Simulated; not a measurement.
# SrErAs3: a trial structure relaxed

Aim: relax a trial structure of SrErAs3 and see where it ends.

Method: DFT PBE, scalar-relativistic, plane waves, PAW; 4f electrons in the core of a trivalent norm-conserving potential.

2 further runs of the same task are left out: 1 that didn't finish, 1 set aside as unsound or not needed.

## (1) The starting structure

The structure is hexagonal, space group P-62m (No. 189). Conventional cell: a = 4.793 Å, b = 4.793 Å, c = 6.405 Å, α = 90.00°, β = 90.00°, γ = 120.00°. Sr (site symmetry -62m) has 6 As at 2.38 to 2.42 Å in its first shell of neighbours. Around Er (site symmetry -62m) lie 2 Sr at 3.20 Å. As (site symmetry m2m) is surrounded by 2 Sr at 2.38 to 2.42 Å and 4 As at 2.40 Å.

Coordinates:

```cif
data_structure
_symmetry_space_group_name_H-M 'P 1'
_symmetry_Int_Tables_number 1
_cell_length_a 4.7929
_cell_length_b 4.7929
_cell_length_c 6.4050
_cell_angle_alpha 90.000
_cell_angle_beta 90.000
_cell_angle_gamma 120.000
_cell_volume 127.42
loop_
_atom_site_label
_atom_site_type_symbol
_atom_site_fract_x
_atom_site_fract_y
_atom_site_fract_z
_atom_site_occupancy
Sr1 Sr 0.00000 0.00000 0.50000 1
Er1 Er 0.00000 0.00000 0.00000 1
As1 As 0.49586 0.00000 0.50000 1
As2 As 0.00000 0.49586 0.50000 1
As3 As 0.50414 0.50414 0.50000 1
```

Recipe of the guess: random cell by space group and Wyckoff sites (P-62m, No. 189). The dimensions are guesses.

## (2) The guess as it stands, on a coarse mesh

input.yaml

```yaml
crystal:
  lattice:
    - [4.79285253, 0.0, 0.0]
    - [-2.39642626, 4.15073204, 0.0]
    - [0.0, 0.0, 6.4050018]
  atoms:
    - { symbol: Sr, position: [0.0, 0.0, 0.5] }
    - { symbol: Er, position: [0.0, 0.0, 0.0] }
    - { symbol: As, position: [0.4958646, 0.0, 0.5] }
    - { symbol: As, position: [0.0, 0.4958646, 0.5] }
    - { symbol: As, position: [0.5041354, 0.5041354, 0.5] }
basis:
  ecutwfc: 770
kpoints:
  mp_grid: { grid: [6, 6, 4] }
hamiltonian:
  xc: pbe
  pseudopotentials:
    kind: paw
    paw: { Er: "pseudopotentials/pbe/nc/lanthanide_3plus/Er.nc.paw" }
scf:
  occupations: { method: gaussian, width: 0.1 }
  lower_state_search: "off"
output:
  forces: true
  stress: true
  eigenvalues: true
```

Command:

```sh
> dft run input.yaml --threads 1 --pin off --max-ram 2560MiB --backend cpu --events-out ev --progress --plain --runs-dir out
```

Standard output, cut to the lines that bear on the results:

```text
Warning: RAYON_NUM_THREADS=1 ignored (pool sized by the plan → 1); use --threads N
Er: read from a norm-conserving record beside PAW files; such a site has no one-centre terms, and under a hybrid no exact exchange with its core (scaled_semilocal), whatever hamiltonian.pseudopotentials.frozen_core_exchange says
[...]
Pseudopotentials: kind: paw
Pseudopotential: Sr, paw, valence charge 10, recommended cutoff 420 eV (normal), Sr.paw
Pseudopotential: Er, nc, valence charge 11, recommended cutoff 761.918815 eV (normal), <dir>
Pseudopotential: As, paw, valence charge 15, recommended cutoff 420 eV (normal), As.paw
Functional definition: PBE
[...]
Crystal: 5 atoms, lattice volume = 127.420 Å³
[...]
SCF converged after 11 iterations
Free energy (F): -19330.041549 eV
[...]
E sigma→0 (E₀):  -19330.032723 eV
Entropy (-TS):   -0.017652 eV (-3.530 meV/atom)
Fermi energy:    10.243202 eV
[...]
--- Forces (eV/Å), atoms counted from 1 ---
  atom   1  Sr     0.00000000     0.00000000     0.00000000
  atom   2  Er    -0.00000000     0.00000000     0.00000000
  atom   3  As     0.54629396    -0.00000000     0.00000000
  atom   4  As    -0.27314698     0.47310445     0.00000000
  atom   5  As    -0.27314698    -0.47310445     0.00000000
[...]
--- Stress (GPa, compression-positive) ---
       58.341114      -0.000000       0.000000
       -0.000000      58.341114       0.000000
        0.000000       0.000000      -2.468962
  P = ⅓ Tr σ = 38.0711 GPa (380.711 kbar)
--- Band table (eV; the first three rows and the last of 21) ---
[...]
```

Run time: 28 s. Hardware: 1 thread of Arm Neoverse V1, shared host; peak memory 0.51 GiB.

The probe gives pressure 38.1 GPa, largest force 0.55 eV/Å, gap on this mesh none (metal). A cheap, loose relaxation comes first.

## (3) A loose first relaxation

input.yaml: that of step 2 with these lines changed.

```diff
@@ -27 +27,6 @@
   eigenvalues: true
+relax:
+  adjacent_minimum: "off"
+  f_tol: 0.04
+  max_steps: 70
+  cell: { stress_tol: 0.4 }
```

Command:

```sh
> dft run input.yaml --threads 1 --pin off --max-ram 2560MiB --backend cpu --events-out ev --progress --plain --runs-dir out
```

Standard output:

```text
Warning: RAYON_NUM_THREADS=1 ignored (pool sized by the plan → 1); use --threads N
Er: read from a norm-conserving record beside PAW files; such a site has no one-centre terms, and under a hybrid no exact exchange with its core (scaled_semilocal), whatever hamiltonian.pseudopotentials.frozen_core_exchange says
Engine: dft, aarch64-unknown-linux-gnu
[... 5 set-up lines as earlier in the session ...]
  parameter kappa = 0.804
  parameter beta = 0.06672455060314922
  exchange = pbe_x(kappa = kappa, mu = beta*pi^2/3)
  correlation = pbe_c(beta = beta)
Crystal: 5 atoms, lattice volume = 127.420 Å³
Basis set: ecut = 770 eV, 6197 PW (Γ), exchange–correlation on 90×90×120 points (8 copies of the dense FFT grid, shifted against one another)
Bands: 40, of which v1, the nominal top of the filled ones, is band 33 counted from 1 (32 counted from 0)
Symmetry: 12 space group operations
Space group: P-62m (ITA 189), of the structure as read, at distance tolerance 5.0e-5 Å
k-points: 21 of 144 (time reversal used)
Non-local potential: Sr, projectors of the file, l = 0: 3, l = 1: 2, l = 2: 2
Non-local potential: Er, projectors of the file, l = 0: 2, l = 1: 2, l = 2: 2, l = 3: 1
Non-local potential: As, projectors of the file, l = 0: 2, l = 1: 2, l = 2: 3, l = 3: 1
PAW form: soft (Blöchl's): semilocal exchange-correlation on the pseudo side does not see the compensation charge
PAW one-centre angular grid: Sr, 110 points (default); XC on 64 Gauss nodes
PAW one-centre angular grid: As, 590 points (default); XC on 64 Gauss nodes
Initial density: superposition of atomic densities (chi_scale 0.1, normalization cell, long waves kept (reshape's long-wave potential 0.05 eV rms))
Initial wavefunctions: pseudopotential atomic-orbital guess
Functional: x = pbe(κ = 0.804, μ = 0.2195149727645171), c = pbe(β = 0.06672455060314922)
SCF iter   1: F=—  HF=-19334.174350 eV  |F-HF|=—  |Δ(HF+E_count)|=         —  Δρ=6.30e-2  dr2=1.62e1  ethr=3.10e-3  ⟨swp⟩=10.0  Hψ=4484  notcnv=0
preconditioner: auto → LDOS  [metal: Δε(μ)=0.053 eV  Ē_g=6.825 eV  σ=0.100 eV  W_gap=0.29  n_scr=22 (ndim 8)  ℏωp=14.6 eV  f_vac=0.028  D(μ)=5.19/eV (n_scr^D=40)  β→1.0]
SCF iter   2: F=—  HF=-19330.227131 eV  |F-HF|=—  |Δ(HF+E_count)|=    3.95e0  Δρ=3.55e-2  dr2=1.94e0  ethr=3.10e-3  ⟨swp⟩=5.4  Hψ=2199  notcnv=0  defer=33
SCF iter   3: F=—  HF=-19330.004795 eV  |F-HF|=—  |Δ(HF+E_count)|=   2.22e-1  Δρ=1.40e-2  dr2=4.41e-1  ethr=2.94e-3  ⟨swp⟩=3.6  Hψ=1565  notcnv=0  defer=27
SCF iter   4: F=—  HF=-19330.050847 eV  |F-HF|=—  |Δ(HF+E_count)|=   4.61e-2  Δρ=6.14e-3  dr2=1.06e-1  ethr=6.68e-4  ⟨swp⟩=3.3  Hψ=1378  notcnv=0  defer=25
SCF iter   5: F=—  HF=-19330.046798 eV  |F-HF|=—  |Δ(HF+E_count)|=   4.05e-3  Δρ=3.65e-3  dr2=2.98e-2  ethr=1.60e-4  ⟨swp⟩=3.0  Hψ=1648  notcnv=0  defer=23
SCF iter   6: F=—  HF=-19330.042604 eV  |F-HF|=—  |Δ(HF+E_count)|=   4.19e-3  Δρ=1.57e-3  dr2=7.01e-3  ethr=4.52e-5  ⟨swp⟩=2.6  Hψ=1491  notcnv=0  defer=23
SCF iter   7: F=—  HF=-19330.041607 eV  |F-HF|=—  |Δ(HF+E_count)|=   9.97e-4  Δρ=5.10e-4  dr2=5.85e-4  ethr=1.06e-5  ⟨swp⟩=2.8  Hψ=1452  notcnv=0  defer=23
SCF iter   8: F=—  HF=-19330.041615 eV  |F-HF|=—  |Δ(HF+E_count)|=   8.01e-6  Δρ=1.25e-4  dr2=2.50e-5  ethr=8.86e-7  ⟨swp⟩=2.0  Hψ=1164  notcnv=0  defer=23
SCF iter   9: F=—  HF=-19330.041549 eV  |F-HF|=—  |Δ(HF+E_count)|=   6.58e-5  Δρ=3.19e-5  dr2=1.95e-6  ethr=3.79e-8  ⟨swp⟩=2.0  Hψ=1241  notcnv=0  defer=22
SCF iter  10: F=—  HF=-19330.041549 eV  |F-HF|=—  |Δ(HF+E_count)|=   1.07e-7  Δρ=1.10e-5  dr2=2.25e-7  ethr=2.96e-9  ⟨swp⟩=2.9  Hψ=1565  notcnv=0  defer=22
SCF iter  11: F=-19330.041549 eV  HF=-19330.041549 eV  |F-HF|=4.25e-9  |Δ(HF+E_count)|=   2.53e-8  Δρ=2.27e-6  dr2=8.92e-9  ethr=1.52e-10  ⟨swp⟩=11.6  Hψ=4445  notcnv=0
SCF 1 converged in 11 iterations: F = -19330.041549 eV  dr2 = 8.92e-9
relax step   1: F+E_penalty+E_count = -19330.04154913 eV  Δ(F+E_penalty+E_count) = +0.000e0 eV  max|allowed force component| = 5.463e-1 eV/Å  Δτ_max = 0.0000 Å  P = +38.071 GPa  Ω = 127.420 Å³  (11 SCF iters, dr2 threshold 1.00e-7 eV, accepted)
Crystal: 5 atoms, lattice volume = 139.671 Å³
Basis set: ecut = 770 eV, 6785 PW (Γ), exchange–correlation on 90×90×120 points (8 copies of the dense FFT grid, shifted against one another)
Initial density: handed on by an earlier stage of this run
Initial wavefunctions: those handed on with the density
iter 1 solved again at ethr=1.14e-4 eV; its pass at ethr=3.10e-3 eV (dr2=7.55e-2 eV) is discarded
SCF iter   1: F=—  HF=-19333.720262 eV  |F-HF|=—  |Δ(HF+E_count)|=         —  Δρ=5.57e-3  dr2=7.66e-2  ethr=1.14e-4  ⟨swp⟩=2.0  Hψ=4621  notcnv=0
preconditioner: auto → LDOS  [metal: Δε(μ)=0.009 eV  Ē_g=6.332 eV  σ=0.100 eV  W_gap=0.05  n_scr=22 (ndim 8)  ℏωp=14.0 eV  f_vac=0.073  D(μ)=5.51/eV (n_scr^D=40)  β→1.0]
SCF iter   2: F=—  HF=-19333.702674 eV  |F-HF|=—  |Δ(HF+E_count)|=   1.76e-2  Δρ=2.78e-3  dr2=1.33e-2  ethr=1.14e-4  ⟨swp⟩=3.0  Hψ=1373  notcnv=0
SCF iter   3: F=—  HF=-19333.702158 eV  |F-HF|=—  |Δ(HF+E_count)|=   5.16e-4  Δρ=7.70e-4  dr2=1.30e-3  ethr=2.02e-5  ⟨swp⟩=2.7  Hψ=1408  notcnv=0
SCF iter   4: F=—  HF=-19333.702103 eV  |F-HF|=—  |Δ(HF+E_count)|=   5.48e-5  Δρ=4.07e-4  dr2=5.02e-4  ethr=1.96e-6  ⟨swp⟩=2.0  Hψ=1510  notcnv=0
SCF iter   5: F=—  HF=-19333.702039 eV  |F-HF|=—  |Δ(HF+E_count)|=   6.46e-5  Δρ=1.18e-4  dr2=2.38e-5  ethr=7.61e-7  ⟨swp⟩=2.0  Hψ=1502  notcnv=0
SCF iter   6: F=—  HF=-19333.701967 eV  |F-HF|=—  |Δ(HF+E_count)|=   7.20e-5  Δρ=5.89e-5  dr2=5.45e-6  ethr=3.60e-8  ⟨swp⟩=2.0  Hψ=1513  notcnv=0
SCF iter   7: F=—  HF=-19333.701967 eV  |F-HF|=—  |Δ(HF+E_count)|=   3.99e-8  Δρ=2.10e-5  dr2=8.95e-7  ethr=8.26e-9  ⟨swp⟩=2.0  Hψ=1170  notcnv=0
SCF iter   8: F=-19333.701967 eV  HF=-19333.701967 eV  |F-HF|=3.93e-9  |Δ(HF+E_count)|=   7.44e-8  Δρ=4.25e-6  dr2=2.90e-8  ethr=7.58e-10  ⟨swp⟩=7.2  Hψ=3858  notcnv=0
SCF 2 converged in 8 iterations: F = -19333.701967 eV  dr2 = 2.90e-8
relax step   2: F+E_penalty+E_count = -19333.70196662 eV  Δ(F+E_penalty+E_count) = -3.660e0 eV  max|allowed force component| = 2.304e-1 eV/Å  Δτ_max = 0.0091 Å  P = +22.887 GPa  Ω = 139.671 Å³  energy of the carried Pulay correction = -1.575e-4 eV  (8 SCF iters, dr2 threshold 5.00e-7 eV, accepted)
Crystal: 5 atoms, lattice volume = 151.709 Å³
Basis set: ecut = 770 eV, 7403 PW (Γ), exchange–correlation on 90×90×120 points (8 copies of the dense FFT grid, shifted against one another)
iter 1 solved again at ethr=2.91e-4 eV; its pass at ethr=3.10e-3 eV (dr2=1.92e-1 eV) is discarded
SCF iter   1: F=—  HF=-19336.051498 eV  |F-HF|=—  |Δ(HF+E_count)|=         —  Δρ=6.35e-3  dr2=1.91e-1  ethr=2.91e-4  ⟨swp⟩=1.1  Hψ=4276  notcnv=0
preconditioner: auto → LDOS  [metal: Δε(μ)=0.083 eV  Ē_g=6.026 eV  σ=0.100 eV  W_gap=0.41  n_scr=22 (ndim 8)  ℏωp=13.5 eV  f_vac=0.122  D(μ)=3.99/eV (n_scr^D=22)  β→1.0]
SCF iter   2: F=—  HF=-19336.028979 eV  |F-HF|=—  |Δ(HF+E_count)|=   2.25e-2  Δρ=1.71e-3  dr2=7.79e-3  ethr=2.90e-4  ⟨swp⟩=2.8  Hψ=1200  notcnv=0  defer=1
SCF iter   3: F=—  HF=-19336.029807 eV  |F-HF|=—  |Δ(HF+E_count)|=   8.28e-4  Δρ=6.49e-4  dr2=8.24e-4  ethr=1.18e-5  ⟨swp⟩=2.0  Hψ=1071  notcnv=0  defer=1
SCF iter   4: F=—  HF=-19336.029851 eV  |F-HF|=—  |Δ(HF+E_count)|=   4.40e-5  Δρ=3.14e-4  dr2=2.82e-4  ethr=1.25e-6  ⟨swp⟩=2.0  Hψ=1121  notcnv=0  defer=1
SCF iter   5: F=—  HF=-19336.029768 eV  |F-HF|=—  |Δ(HF+E_count)|=   8.33e-5  Δρ=9.66e-5  dr2=1.28e-5  ethr=4.27e-7  ⟨swp⟩=2.7  Hψ=1159  notcnv=0  defer=1
SCF iter   6: F=—  HF=-19336.029769 eV  |F-HF|=—  |Δ(HF+E_count)|=   1.24e-6  Δρ=3.26e-5  dr2=1.90e-6  ethr=1.94e-8  ⟨swp⟩=2.3  Hψ=1538  notcnv=0  defer=1
SCF iter   7: F=—  HF=-19336.029769 eV  |F-HF|=—  |Δ(HF+E_count)|=   2.58e-7  Δρ=1.52e-5  dr2=6.00e-7  ethr=7.58e-10  ⟨swp⟩=7.4  Hψ=3847  notcnv=0
SCF iter   8: F=-19336.029769 eV  HF=-19336.029769 eV  |F-HF|=7.01e-8  |Δ(HF+E_count)|=   9.50e-8  Δρ=6.13e-6  dr2=6.85e-8  ethr=7.58e-10  ⟨swp⟩=5.2  Hψ=2776  notcnv=0
SCF 3 converged in 8 iterations: F = -19336.029769 eV  dr2 = 6.85e-8
relax step   3: F+E_penalty+E_count = -19336.02976907 eV  Δ(F+E_penalty+E_count) = -2.328e0 eV  max|allowed force component| = 9.959e-2 eV/Å  Δτ_max = 0.0046 Å  P = +13.261 GPa  Ω = 151.709 Å³  energy of the carried Pulay correction = -2.989e-4 eV  (8 SCF iters, dr2 threshold 5.00e-7 eV, accepted)
[... 12 lines left out ...]
relax step   4: F+E_penalty+E_count = -19337.34912773 eV  Δ(F+E_penalty+E_count) = -1.319e0 eV  max|allowed force component| = 3.959e-2 eV/Å  Δτ_max = 0.0028 Å  P = +6.221 GPa  Ω = 163.635 Å³  energy of the carried Pulay correction = -4.276e-4 eV  (7 SCF iters, dr2 threshold 5.00e-7 eV, accepted)
[... 11 lines left out ...]
relax step   5: F+E_penalty+E_count = -19337.89835745 eV  Δ(F+E_penalty+E_count) = -5.492e-1 eV  max|allowed force component| = 1.264e-2 eV/Å  Δτ_max = 0.0019 Å  P = +1.870 GPa  Ω = 173.178 Å³  energy of the carried Pulay correction = -5.234e-4 eV  (6 SCF iters, dr2 threshold 5.00e-7 eV, accepted)
[... 11 lines left out ...]
relax step   6: F+E_penalty+E_count = -19337.95083268 eV  Δ(F+E_penalty+E_count) = -5.248e-2 eV  max|allowed force component| = 1.365e-4 eV/Å  Δτ_max = 0.0013 Å  P = -0.278 GPa  Ω = 183.401 Å³  energy of the carried Pulay correction = -6.196e-4 eV  (6 SCF iters, dr2 threshold 5.00e-7 eV, accepted)
[... 10 lines left out ...]
relax step   7: F+E_penalty+E_count = -19337.95296299 eV  Δ(F+E_penalty+E_count) = -2.130e-3 eV  max|allowed force component| = 2.757e-4 eV/Å  Δτ_max = 0.0000 Å  P = +0.027 GPa  Ω = 182.388 Å³  energy of the carried Pulay correction = -6.103e-4 eV  (5 SCF iters, dr2 threshold 5.00e-7 eV, accepted)
[... 10 lines left out ...]
relax step   8: F+E_penalty+E_count = -19338.00194252 eV  Δ(F+E_penalty+E_count) = -4.898e-2 eV  max|allowed force component| = 2.757e-4 eV/Å  Δτ_max = 0.0000 Å  P = +0.335 GPa  Ω = 182.388 Å³  stress off target by 4.79e-1 GPa  SCF on the basis re-selected at this cell (its energy is not comparable with the rows above)  (5 SCF iters)
[... 10 lines left out ...]
relax step   9: F+E_penalty+E_count = -19338.00415759 eV  Δ(F+E_penalty+E_count) = -2.215e-3 eV  max|allowed force component| = 6.668e-5 eV/Å  Δτ_max = 0.0000 Å  P = +0.015 GPa  Ω = 184.278 Å³  energy of the carried Pulay correction = -1.781e-5 eV  (5 SCF iters, dr2 threshold 5.00e-7 eV, accepted)
iter 1 solved again at ethr=6.34e-7 eV; its pass at ethr=3.10e-3 eV (dr2=4.19e-4 eV) is discarded
SCF iter   1: F=—  HF=-19338.004103 eV  |F-HF|=—  |Δ(HF+E_count)|=         —  Δρ=1.16e-5  dr2=3.40e-7  ethr=6.34e-7  ⟨swp⟩=3.5  Hψ=6042  notcnv=0
eigensolver tolerance schedule: the retry pair's looser diagonalisation over-reported the residual by 1230.52 of it (diagonalisation noise at 0.34 of the residual, at the tolerance the schedule requests for it); recorded, not acted on — ethr = c·dr2/N_el stays at c = 1.0e-1
preconditioner: auto → LDOS  [metal: Δε(μ)=0.046 eV  Ē_g=5.388 eV  σ=0.100 eV  W_gap=0.25  n_scr=28 (ndim 8)  ℏωp=12.2 eV  f_vac=0.164  D(μ)=3.06/eV (n_scr^D=20)  β→1.0]
SCF iter   2: F=—  HF=-19338.004177 eV  |F-HF|=—  |Δ(HF+E_count)|=   7.47e-5  Δρ=5.70e-6  dr2=1.17e-7  ethr=5.15e-10  ⟨swp⟩=3.0  Hψ=1764  notcnv=0
SCF iter   3: F=—  HF=-19338.004177 eV  |F-HF|=—  |Δ(HF+E_count)|=   1.38e-7  Δρ=2.90e-6  dr2=1.82e-8  ethr=1.77e-10  ⟨swp⟩=2.0  Hψ=1512  notcnv=0
SCF iter   4: F=-19338.004177 eV  HF=-19338.004177 eV  |F-HF|=9.60e-10  |Δ(HF+E_count)|=   4.88e-8  Δρ=1.04e-6  dr2=2.08e-9  ethr=4.85e-12  ⟨swp⟩=5.4  Hψ=4399  notcnv=0
SCF 10 converged in 4 iterations: F = -19338.004177 eV  dr2 = 2.08e-9
relax step  10: F+E_penalty+E_count = -19338.00417714 eV  Δ(F+E_penalty+E_count) = -1.954e-5 eV  max|allowed force component| = 6.650e-5 eV/Å  Δτ_max = 0.0000 Å  P = +0.015 GPa  Ω = 184.278 Å³  stress off target by 2.24e-2 GPa  SCF on the basis re-selected at this cell (its energy is not comparable with the rows above)  (4 SCF iters)
basis re-selected at this cell: Δ(F+E_penalty+E_count) = -1.954e-5 eV, ΔP = +0.000 GPa vs the last step (what re-selecting the basis moved, of the pressure what is left beyond the Pulay correction that the steps carried, after the strain that the cell walked since its last selection, with what the two solves' SCF thresholds leave and, on support functions, any second-order correction that the steps lacked; it is no measure of the basis error at this ecutwfc). This SCF's stress stands 2.24e-2 GPa from its target on what of the cell is left free (relax.cell.stress_tol is 4.00e-1 GPa) and its largest allowed force component is 6.65e-5 eV/Å (relax.f_tol is 4.00e-2 eV/Å): within both
SCF converged after 4 iterations
Free energy (F): -19338.004177 eV
Harris-Foulkes:  -19338.004177 eV  (|F-HF|=9.60e-10)
Internal energy: -19337.988866 eV  (E = F + TS)
E sigma→0 (E₀):  -19337.996521 eV
Entropy (-TS):   -0.015311 eV (-3.062 meV/atom)
Fermi energy:    5.768437 eV
--- Per-component energies (eV) ---
  E_band       = -1204.157101
  E_kinetic    = 850.253854
  E_local      = -9507.123746  (includes V_loc(G=0)·N_el)
  E_nonlocal   = -1816.223635
  E_hartree    = 4605.809135
  E_xc         = -720.130305
  E_vxc        = -601.410685  (∫ρ·V_xc dr)
  E_paw        = -8198.163536  (= ΣΔE_a)
  E_vpaw       = 658.728592  (= ΣTr[D̂ρ^β])
  E_aug_tail   = -0.000010  (compensation charges beyond the density's cutoff)
  E_ewald      = -4552.410622
  E_smearing   = -0.015311  (= −TS)
  E_closure    = -0.000000  (closes the sum)
  Σ components = -19338.004177   (vs F -19338.004177, Δ=0.00e0)
--- Forces (eV/Å), atoms counted from 1 ---
  atom   1  Sr    -0.00000000     0.00000000     0.00000000
  atom   2  Er     0.00000000     0.00000000     0.00000000
  atom   3  As    -0.00006650     0.00000000     0.00000000
  atom   4  As     0.00003325    -0.00005759     0.00000000
  atom   5  As     0.00003325     0.00005759     0.00000000
  max |Σ_I F_I| component: 1.36e-20 eV/Å
--- Stress (GPa, compression-positive) ---
        0.022422      -0.000000       0.000000
        0.000000       0.022422       0.000000
        0.000000       0.000000       0.000508
  P = ⅓ Tr σ = 0.0151 GPa (0.151 kbar)
--- Band table (eV; the first three rows and the last of 21) ---
  k-point 0: bands = ["-47.6687", "-29.7093", "-29.6820", "-29.6820", "-29.6680", "-29.6560", "-29.6560", "-29.6538", "-29.6538", "-29.6240", "-29.6049", "-29.5886", "-29.5886", "-29.5867", "-29.5867", "-29.5808", "-28.4521", "-21.3954", "-21.3954", "-21.3093", "-10.8081", "-10.7285", "-10.7285", "-6.1993", "-3.0948", "-3.0948", "1.0827", "3.1663", "3.4355", "3.4355", "3.8660", "5.7725", "5.7725", "5.7867", "6.2017", "6.2017", "6.7446", "6.7446", "8.7096", "10.3676"]
  k-point 1: bands = ["-47.6687", "-29.7093", "-29.6820", "-29.6820", "-29.6680", "-29.6560", "-29.6560", "-29.6538", "-29.6538", "-29.6240", "-29.6050", "-29.5886", "-29.5886", "-29.5867", "-29.5867", "-29.5808", "-28.4540", "-21.3953", "-21.3953", "-21.2977", "-10.8586", "-10.7299", "-10.7299", "-6.1936", "-3.0918", "-3.0918", "1.0871", "2.6481", "3.4084", "3.4084", "4.9552", "5.7892", "5.7892", "6.1572", "6.1572", "6.2207", "7.2537", "7.2537", "8.7125", "8.9328"]
  k-point 2: bands = ["-47.6686", "-29.7093", "-29.6820", "-29.6820", "-29.6680", "-29.6560", "-29.6560", "-29.6538", "-29.6538", "-29.6240", "-29.6050", "-29.5886", "-29.5886", "-29.5867", "-29.5867", "-29.5808", "-28.4559", "-21.3953", "-21.3953", "-21.2861", "-10.9085", "-10.7313", "-10.7313", "-6.1880", "-3.0887", "-3.0887", "1.0915", "2.3844", "3.3843", "3.3843", "5.5631", "5.5631", "6.4293", "6.9247", "6.9247", "7.0577", "7.4440", "7.5817", "7.5817", "7.6909"]
  k-point 20: bands = ["-47.6686", "-29.6901", "-29.6901", "-29.6713", "-29.6661", "-29.6608", "-29.6608", "-29.6535", "-29.6446", "-29.6446", "-29.5938", "-29.5938", "-29.5912", "-29.5870", "-29.5839", "-29.5839", "-28.4627", "-21.3956", "-21.3956", "-21.2861", "-10.9052", "-10.8006", "-10.8006", "-4.7211", "-4.7211", "-3.2635", "3.4189", "3.4189", "3.5069", "3.6702", "3.6702", "4.5429", "6.3666", "6.3666", "6.7465", "6.7465", "6.9383", "6.9383", "7.1315", "7.2271"]
--- Relaxed structure (8 steps of the walk, 8 accepted, 2 SCFs on fresh bases) ---
  F+E_penalty+E_count = -19338.00417714 eV   max|allowed force component| = 6.650e-5 eV/Å   (the final SCF, on the basis selected at the relaxed cell)
  cell:  # Å, volume = 184.2781 Å³
    - [5.85410852668296, -3.5259492999530145e-9, 0.0]
    - [-2.9270542602879175, 5.069806702381509, 0.0]
    - [0.0, 0.0, 6.20899983363548]
  atoms:
    - { symbol: Sr, position: [-7.691192884075326e-20, -7.281157938144933e-20, 0.5] }
    - { symbol: Er, position: [-7.691192884075346e-20, -7.281157938144865e-20, 0.0] }
    - { symbol: As, position: [0.5000017322611309, 7.128125531099147e-21, 0.5] }
    - { symbol: As, position: [0.0, 0.5000017322611308, 0.5] }
    - { symbol: As, position: [0.49999826773886924, 0.49999826773886924, 0.5] }
```

Run time: 4.5 min. Hardware: 1 thread of Arm Neoverse V1, shared host; peak memory 0.65 GiB.

The steps of the relaxation:

| step | energy from step 1 (eV/cell) | largest force component (eV/Å) | pressure (GPa) | volume (Å³) |
| --- | --- | --- | --- | --- |
| 1 | 0.0000 | 0.5463 | 38.07 | 127.42 |
| 2 | -3.6604 | 0.2304 | 22.89 | 139.67 |
| 3 | -5.9882 | 0.0996 | 13.26 | 151.71 |
| 4 | -7.3076 | 0.0396 | 6.22 | 163.64 |
| 5 | -7.8568 | 0.0126 | 1.87 | 173.18 |
| 6 | -7.9093 | 0.0001 | -0.28 | 183.40 |
| 7 | -7.9114 | 0.0003 | 0.03 | 182.39 |
| 8 | -7.9604 | 0.0003 | 0.34 | 182.39 |
| 9 | -7.9626 | 0.0001 | 0.02 | 184.28 |
| 10 | -7.9626 | 0.0001 | 0.02 | 184.28 |

Step 1 is the start. Steps 8, 10 each repeat the geometry before them on a plane-wave basis chosen anew, so the energy can jump there without any move.

|  | before | after | change |
| --- | --- | --- | --- |
| a (Å) | 4.793 | 5.854 | +22.1 % |
| b (Å) | 4.793 | 5.854 | +22.1 % |
| c (Å) | 6.405 | 6.209 | -3.1 % |
| volume (Å³/atom) | 25.48 | 36.86 | +44.6 % |
| shortest distance (Å) | 2.377 | 2.927 | +23.2 % |
| space group (0.01 Å) | P-62m | P6/mmm | changed |

(Part 1 of 2 ends here.)
